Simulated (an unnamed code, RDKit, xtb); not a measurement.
# C4H8BF2N: ranking a sample of isomers, part 2 of 2

A sample of isomers of C4H8BF2N is drawn. Aim: find which of them has the lowest free energy at 298.15 K, then its properties. The sample is small against all isomers, and the most stable one of this formula need not be in it.

xtb, the unnamed code and PySCF; isolated molecules. Earlier steps stand in the parts before.

## Step 10: c200b at MP2/def2-TZVPP

Input file input.yaml:

```yaml
crystal:
  periodic: [false, false, false]
  atoms:
    - {symbol: C, position_ang: [-1.816464, -2.559495, -1.266705]}
    - {symbol: C, position_ang: [-1.352336, -2.526766, 0.195390]}
    - {symbol: C, position_ang: [-0.408868, -1.382681, 0.539028]}
    - {symbol: C, position_ang: [0.811427, -1.242275, -0.347529]}
    - {symbol: B, position_ang: [0.509539, -0.592219, -1.746874]}
    - {symbol: F, position_ang: [1.195452, -0.927234, -2.843336]}
    - {symbol: F, position_ang: [-0.417696, 0.353724, -1.899416]}
    - {symbol: N, position_ang: [-0.571448, -0.546550, 1.499661]}
    - {symbol: H, position_ang: [-2.335588, -1.622030, -1.548411]}
    - {symbol: H, position_ang: [-0.967965, -2.703986, -1.968828]}
    - {symbol: H, position_ang: [-2.515527, -3.401248, -1.440664]}
    - {symbol: H, position_ang: [-0.828056, -3.481248, 0.431022]}
    - {symbol: H, position_ang: [-2.228542, -2.474292, 0.875475]}
    - {symbol: H, position_ang: [-1.459690, -0.755310, 1.992279]}
    - {symbol: H, position_ang: [1.329575, -2.213187, -0.494054]}
    - {symbol: H, position_ang: [1.517471, -0.554723, 0.168140]}
basis:
  gaussian:
    orbitals: def2-TZVPP
correlation:
  method: mp2
  frozen_orbitals: {"N": 1, C: 1, F: 1, B: 1, H: 0}
```

Launch:

```console
$ dft run input.yaml --threads 4 --pin off --max-ram 7830MiB --events-out events.jsonl --progress --plain --runs-dir runs
```

Log:

```text
Warning: RAYON_NUM_THREADS=4 ignored (pool sized by the plan → 4); use --threads N
Functional definition: HF
  name "HF"
  exchange = exact_x
  correlation = 0
2190 factors; integrals over basis functions are off by at most 1.1e-3 eV
mean field evaluation 1: about -11815.6654 eV, gradient 5.0e1 eV
mean field evaluation 2: about -11815.9578 eV, gradient 5.1e1 eV
mean field evaluation 4: about -11821.7473 eV, gradient 5.5e0 eV
mean field evaluation 8: about -11821.8593 eV, gradient 4.8e-1 eV
mean field evaluation 16: about -11821.8610 eV, gradient 2.2e-6 eV
mean field -11821.86099993 eV, -434.4453786023 hartree, gradient 2.2e-6 eV, S^2 0.000000; 0 other end points of the search recorded, 0 dependent functions left out
8 core orbitals not correlated: weight in the atoms' cores, before any rotation towards them, 1.000 or more for the frozen orbitals, at most 0.000 for the correlated occupied ones
reference -11821.86099993 eV, -434.4453786023 hartree; 23, 23 occupied and 329, 329 virtual orbitals, 2190 factors
second order -40.02776815 eV of doubles, -0.00000000 eV of singles
Total energy: -11861.88876809 eV, -435.9163719501 hartree
```

Run time: 8.7 s. Hardware: 4 threads of Arm Neoverse V2, shared host; peak memory 1.4 GiB.

## Step 11: c242a at CCSD(T)/def2-SVP

Input file input.yaml:

```yaml
basis:
  gaussian:
    orbitals: def2-SVP
crystal:
  periodic: [false, false, false]
  atoms:
    - {symbol: C, position_ang: [-0.913467, 0.146335, -0.274933]}
    - {symbol: C, position_ang: [0.133390, 0.956686, 0.441913]}
    - {symbol: C, position_ang: [0.871461, 1.992632, -0.409717]}
    - {symbol: C, position_ang: [-0.006372, 3.163648, -0.870843]}
    - {symbol: B, position_ang: [0.702701, 4.249925, -1.743882]}
    - {symbol: F, position_ang: [1.941670, 4.094627, -2.220933]}
    - {symbol: F, position_ang: [0.093714, 5.393062, -2.074019]}
    - {symbol: N, position_ang: [-1.161207, 0.295718, -1.522446]}
    - {symbol: H, position_ang: [-1.901619, -0.361034, -1.822100]}
    - {symbol: H, position_ang: [-1.445355, -0.598265, 0.369671]}
    - {symbol: H, position_ang: [0.853465, 0.232768, 0.889005]}
    - {symbol: H, position_ang: [-0.352444, 1.437234, 1.323784]}
    - {symbol: H, position_ang: [1.293137, 1.483807, -1.301226]}
    - {symbol: H, position_ang: [1.738958, 2.374804, 0.168485]}
    - {symbol: H, position_ang: [-0.844198, 2.763590, -1.487299]}
    - {symbol: H, position_ang: [-0.502376, 3.668337, -0.010914]}
correlation:
  method: ccsd_t
  frozen_orbitals: {"N": 1, C: 1, F: 1, B: 1, H: 0}
```

Launch:

```console
$ dft run input.yaml --threads 4 --pin off --max-ram 7830MiB --events-out events.jsonl --progress --plain --runs-dir runs
```

Log, cut to the lines that bear on the results:

```text
Warning: RAYON_NUM_THREADS=4 ignored (pool sized by the plan → 4); use --threads N
[... 2 set-up lines as earlier in the session ...]
[...]
1542 factors; integrals over basis functions are off by at most 1.3e-3 eV
[...]
mean field -11807.82751421 eV, -433.9296575142 hartree, gradient 4.7e-6 eV, S^2 0.000000; 0 other end points of the search recorded, 0 dependent functions left out
8 core orbitals not correlated: weight in the atoms' cores, before any rotation towards them, 1.000 or more for the frozen orbitals, at most 0.000 for the correlated occupied ones
reference -11807.82751421 eV, -433.9296575142 hartree; 23, 23 occupied and 121, 121 virtual orbitals, 1542 factors
second order -31.77491934 eV of doubles, -0.00000000 eV of singles
cycle   1  -32.48159785 eV  change   -7.1e-1 eV  update   1.2e-1
[...]
cycle   8  -33.43977722 eV  change    4.1e-5 eV  update   5.6e-5
perturbative correction -0.94709773 eV, -0.0348051994 hartree
Total energy: -11842.21438915 eV, -435.1933518601 hartree
```

It took 40 s on 4 threads of Arm Neoverse V2, shared host; peak memory 1.6 GiB.

For c115c the log finds that unrestricted Hartree-Fock orbitals lie lower, a sign to watch the closed-shell reference there.

## Step 12: The ranking

Energies in kcal/mol from c200b; G adds the thermal terms to the CCSD(T)/def2-SVP + MP2/def2-TZVPP - MP2/def2-SVP energy. The columns left of the relaxed level are at the tight-binding geometries.

```csv
label,SMILES,spin,GFN2-xTB,HF/STO-3G,r2SCAN-D4/def2-SVP,PBE-D3(BJ)/def2-SVP,HF/def2-SVP,MP2/def2-SVP,CCSD(T)/def2-SVP + MP2/def2-TZVPP - MP2/def2-SVP,G,share at equilibrium,T1
c200b,CCC(=N)CB(F)F,singlet,0.0,0.0,0.0,0.0,0.0,0.0,0.0,0.0,99.8 %,0.012
c242a,N=CCCCB(F)F,singlet,7.3,5.0,4.6,4.6,2.5,4.6,4.0,3.6,0.2 %,0.012
c115c,CC[C@H](C=N)B(F)F,singlet,6.2,4.5,7.3,7.1,6.7,7.1,6.2,6.1,< 0.1 %,0.012
```

Lowest found: c200b, `CCC(=N)CB(F)F`, a singlet. Bond lengths: C1–C2 1.534 Å, C2–C3 1.522 Å, C3–C4 1.515 Å, C4–B5 1.572 Å, B5–F6 1.336 Å, B5–F7 1.333 Å, C3–N8 1.284 Å, C1–H9 1.108 Å, C1–H10 1.111 Å, C1–H11 1.108 Å, C2–H12 1.114 Å, C2–H13 1.110 Å, N8–H14 1.037 Å, C4–H15 1.110 Å, C4–H16 1.112 Å. Some angles: C1–C2–C3 114.7°, C2–C3–C4 115.9°, C2–C3–N8 125.4°, C4–C3–N8 118.7°, C3–C4–B5 113.9°, C4–B5–F6 121.9°, C4–B5–F7 121.9°, F6–B5–F7 116.2°, C1–C2–H12 109.0°, C1–C2–H13 110.2°.

```xyz
16

C    -1.8165   -2.5595   -1.2667
C    -1.3523   -2.5268    0.1954
C    -0.4089   -1.3827    0.5390
C     0.8114   -1.2423   -0.3475
B     0.5095   -0.5922   -1.7469
F     1.1955   -0.9272   -2.8433
F    -0.4177    0.3537   -1.8994
N    -0.5714   -0.5465    1.4997
H    -2.3356   -1.6220   -1.5484
H    -0.9680   -2.7040   -1.9688
H    -2.5155   -3.4012   -1.4407
H    -0.8281   -3.4812    0.4310
H    -2.2285   -2.4743    0.8755
H    -1.4597   -0.7553    1.9923
H     1.3296   -2.2132   -0.4941
H     1.5175   -0.5547    0.1681
```

## Step 13: Summary of results

This closing draws on all 2 parts.

```
                                 quantity                                                                     value
                   lowest structure found                                                    CCC(=N)CB(F)F, singlet
                            next finalist                            N=CCCCB(F)F, singlet, 3.6 kcal/mol higher in G
share at equilibrium, among the finalists                                                                    99.8 %
                                   funnel  28 starts, 24 minima at GFN2-xTB, 10 screening runs, 4 relaxed, 3 ranked
```

**Reading.** The search ends on `CCC(=N)CB(F)F`. The margin of 3.6 kcal/mol over the next finalist is beyond the usual error of the last level; it says nothing of structures that weren't ranked. GFN2-xTB, HF/STO-3G, r2SCAN-D4/def2-SVP, PBE-D3(BJ)/def2-SVP, HF/def2-SVP and MP2/def2-SVP already put its bonding pattern lowest among the structures in one piece. 6 minima inside the window were never screened. Lowest found is not proven lowest: the search is finite, and each finalist counts with one conformer. Only 7 drawn patterns were tried, so whole families of isomers are missing, and the result ranks this sample alone. The lowest isomer need not be the one that is made and kept in a bottle, which depends on barriers.
